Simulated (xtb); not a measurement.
# A workflow on GaN2H5O (SMILES [NH2][Ga]([NH2])[OH]), part 2 of 2

xtb 6.7.1 later snapshot. The steps go on from the part before.

### Step 3. The harmonic vibrations at GFN2-xTB (run 2)

The input, start.xyz:

```xyz
9

N      0.04107     1.52426    -0.96358
Ga     0.20968    -0.01055     0.03205
N     -1.18784    -1.12033     0.50034
O      1.83644    -0.35355     0.54178
H      0.82310     2.16275    -0.85496
H     -0.82134     2.05013    -0.87161
H     -0.98399    -2.10833     0.60901
H     -2.04431    -1.02973    -0.03178
H      2.12721    -1.11467     1.03875
```

Launch:

```console
$ xtb --hess --chrg 0 -- start.xyz > out.txt 2> xtb.err
```

Log (excerpt; [...] marks lines left out):

```text
* xtb version 6.7.1
[...]
          :  # basis functions                  27          :
[...]
          :  # electrons                        24          :
[...]
          :  Hamiltonian                  GFN2-xTB          :
[...]
          :  net charge                          0          :
          :  unpaired electrons                  0          :
[...]
   *** convergence criteria satisfied after 11 iterations ***
[...]
         ::                     SUMMARY                     ::
         :::::::::::::::::::::::::::::::::::::::::::::::::::::
         :: total energy             -13.691045344091 Eh    ::
         :: gradient norm              0.000040920216 Eh/a0 ::
         :: HOMO-LUMO gap              3.933677149652 eV    ::
         ::.................................................::
         :: SCC energy               -13.799342900920 Eh    ::
         :: -> isotropic ES            0.067445139054 Eh    ::
         :: -> anisotropic ES         -0.000972300940 Eh    ::
         :: -> anisotropic XC          0.004389472596 Eh    ::
         :: -> dispersion             -0.003691093667 Eh    ::
         :: repulsion energy           0.108297556828 Eh    ::
         :: add. restraining           0.000000000000 Eh    ::
         :: total charge               0.000000000000 e     ::
         :::::::::::::::::::::::::::::::::::::::::::::::::::::
[...]
        12        2.0000           -0.3944306             -10.7330 (HOMO)
        13                         -0.2498666              -6.7992 (LUMO)
[...]
     #   Z          covCN         q      C6AA      α(0)
     1   7          2.527    -0.336    28.677     7.953
     2  31          2.379     0.072   216.934    33.030
     3   7          2.527    -0.348    28.994     7.997
     4   8          1.563    -0.444    21.790     6.298
     5   1          0.862     0.196     1.125     1.662
     6   1          0.861     0.181     1.206     1.720
     7   1          0.861     0.183     1.196     1.713
     8   1          0.861     0.179     1.221     1.731
     9   1          0.808     0.317     0.672     1.288
[...]
          | TOTAL ENERGY              -13.691045344943 Eh   |
          | TOTAL ENTHALPY            -13.623868685094 Eh   |
          | TOTAL FREE ENERGY         -13.663876207179 Eh   |
          | GRADIENT NORM               0.000040702735 Eh/α |
[...]
```

Standard error:

```text
normal termination of xtb
```

It also wrote vibspectrum:

```text
$vibrational spectrum
#  mode     symmetry     wave number   IR intensity    selection rules
#                         cm**(-1)      (km*mol⁻¹)        IR
     1                      -0.00         0.00000          -
     2                      -0.00         0.00000          -
     3                      -0.00         0.00000          -
     4                       0.00         0.00000          -
     5                       0.00         0.00000          -
     6                       0.00         0.00000          -
     7        a            128.39         5.46750         YES
     8        a            155.40        20.12114         YES
     9        a            158.99         9.50005         YES
    10        a            200.39        40.69409         YES
    11        a            213.53        22.95803         YES
    12        a            291.01       101.78239         YES
    13        a            411.86        92.25633         YES
    14        a            455.36       321.18503         YES
    15        a            471.86       131.22602         YES
    16        a            559.84         9.77253         YES
    17        a            583.89        36.81904         YES
    18        a            604.20        54.77004         YES
    19        a            629.18       121.16429         YES
    20        a            676.40       147.22399         YES
    21        a           1437.06        23.03061         YES
    22        a           1459.71        11.23320         YES
    23        a           3350.17         3.01172         YES
    24        a           3364.85         1.49774         YES
    25        a           3387.02         0.60714         YES
    26        a           3411.85         1.13906         YES
    27        a           3654.01        21.37895         YES
$end
```

It took 0.14 s on 1 thread of Arm Neoverse V2, shared host.

### Step 4. The harmonic vibrations at GFN2-xTB (intensities PTB) (run 3)

The input, geom.xyz:

```xyz
9

N      0.04107     1.52426    -0.96358
Ga     0.20968    -0.01055     0.03205
N     -1.18784    -1.12033     0.50034
O      1.83644    -0.35355     0.54178
H      0.82310     2.16275    -0.85496
H     -0.82134     2.05013    -0.87161
H     -0.98399    -2.10833     0.60901
H     -2.04431    -1.02973    -0.03178
H      2.12721    -1.11467     1.03875
```

Launch:

```console
$ xtb geom.xyz --ptb --raman --hess --parallel 1 | tee geom.out
```

Log (excerpt; [...] marks lines left out):

```text
* xtb version 6.7.1
[...]
          :  # basis functions                  27          :
[...]
          :  # electrons                        24          :
[...]
          :  Hamiltonian                  GFN2-xTB          :
[...]
          :  net charge                          0          :
          :  unpaired electrons                  0          :
[...]
   *** convergence criteria satisfied after 11 iterations ***
[...]
         ::                     SUMMARY                     ::
         :::::::::::::::::::::::::::::::::::::::::::::::::::::
         :: total energy             -13.691045344091 Eh    ::
         :: gradient norm              0.000040920216 Eh/a0 ::
         :: HOMO-LUMO gap              3.933677149652 eV    ::
         ::.................................................::
         :: SCC energy               -13.799342900920 Eh    ::
         :: -> isotropic ES            0.067445139054 Eh    ::
         :: -> anisotropic ES         -0.000972300940 Eh    ::
         :: -> anisotropic XC          0.004389472596 Eh    ::
         :: -> dispersion             -0.003691093667 Eh    ::
         :: repulsion energy           0.108297556828 Eh    ::
         :: add. restraining           0.000000000000 Eh    ::
         :: total charge               0.000000000000 e     ::
         :::::::::::::::::::::::::::::::::::::::::::::::::::::
[...]
        12        2.0000           -0.3944306             -10.7330 (HOMO)
        13                         -0.2498666              -6.7992 (LUMO)
[...]
     #   Z          covCN         q      C6AA      α(0)
     1   7          2.527    -0.336    28.677     7.953
     2  31          2.379     0.072   216.934    33.030
     3   7          2.527    -0.348    28.994     7.997
     4   8          1.563    -0.444    21.790     6.298
     5   1          0.862     0.196     1.125     1.662
     6   1          0.861     0.181     1.206     1.720
     7   1          0.861     0.183     1.196     1.713
     8   1          0.861     0.179     1.221     1.731
     9   1          0.808     0.317     0.672     1.288
[...]
          | TOTAL ENERGY              -13.691045344943 Eh   |
          | TOTAL ENTHALPY            -13.623868685094 Eh   |
          | TOTAL FREE ENERGY         -13.663876207179 Eh   |
          | GRADIENT NORM               0.000040702735 Eh/α |
[...]
```

Standard error:

```text
normal termination of xtb
```

Wall time 1.4 s (1 thread of Arm Neoverse V2, shared host).

### Step 5. What came out

What follows sums up all 2 parts.

| quantity | value |
| --- | --- |
| run 1, GFN2-xTB: total energy at the end | -13.69105 Eh |
| run 1, GFN2-xTB: dipole moment | 1.55 D |
| run 1, GFN2-xTB: HOMO energy | -10.73 eV |
| run 1, GFN2-xTB: LUMO energy | -6.80 eV |
| run 1, GFN2-xTB: HOMO–LUMO gap | 3.93 eV |
| run 1, GFN2-xTB: dispersion energy | -9.69 kJ/mol |
| run 1, GFN2-xTB: mean polarisability (D4 model) | 63.4 bohr³ |
| run 2, GFN2-xTB: lowest harmonic wavenumber | 128 cm⁻¹ |
| run 2, GFN2-xTB: highest harmonic wavenumber | 3654 cm⁻¹ |
| run 2, GFN2-xTB: zero-point energy | 153.2 kJ/mol |

In words: The optimisation (run 1, GFN2-xTB) took 5 steps and changed the energy by -0.000 eV. All 21 modes (run 2, GFN2-xTB) are real, so the shape is a minimum at this level. Mulliken charges (run 2, GFN2-xTB) run from -0.44 on O4 to +0.32 on H9. All 21 modes (run 3, GFN2-xTB) are real, so the shape is a minimum at this level.
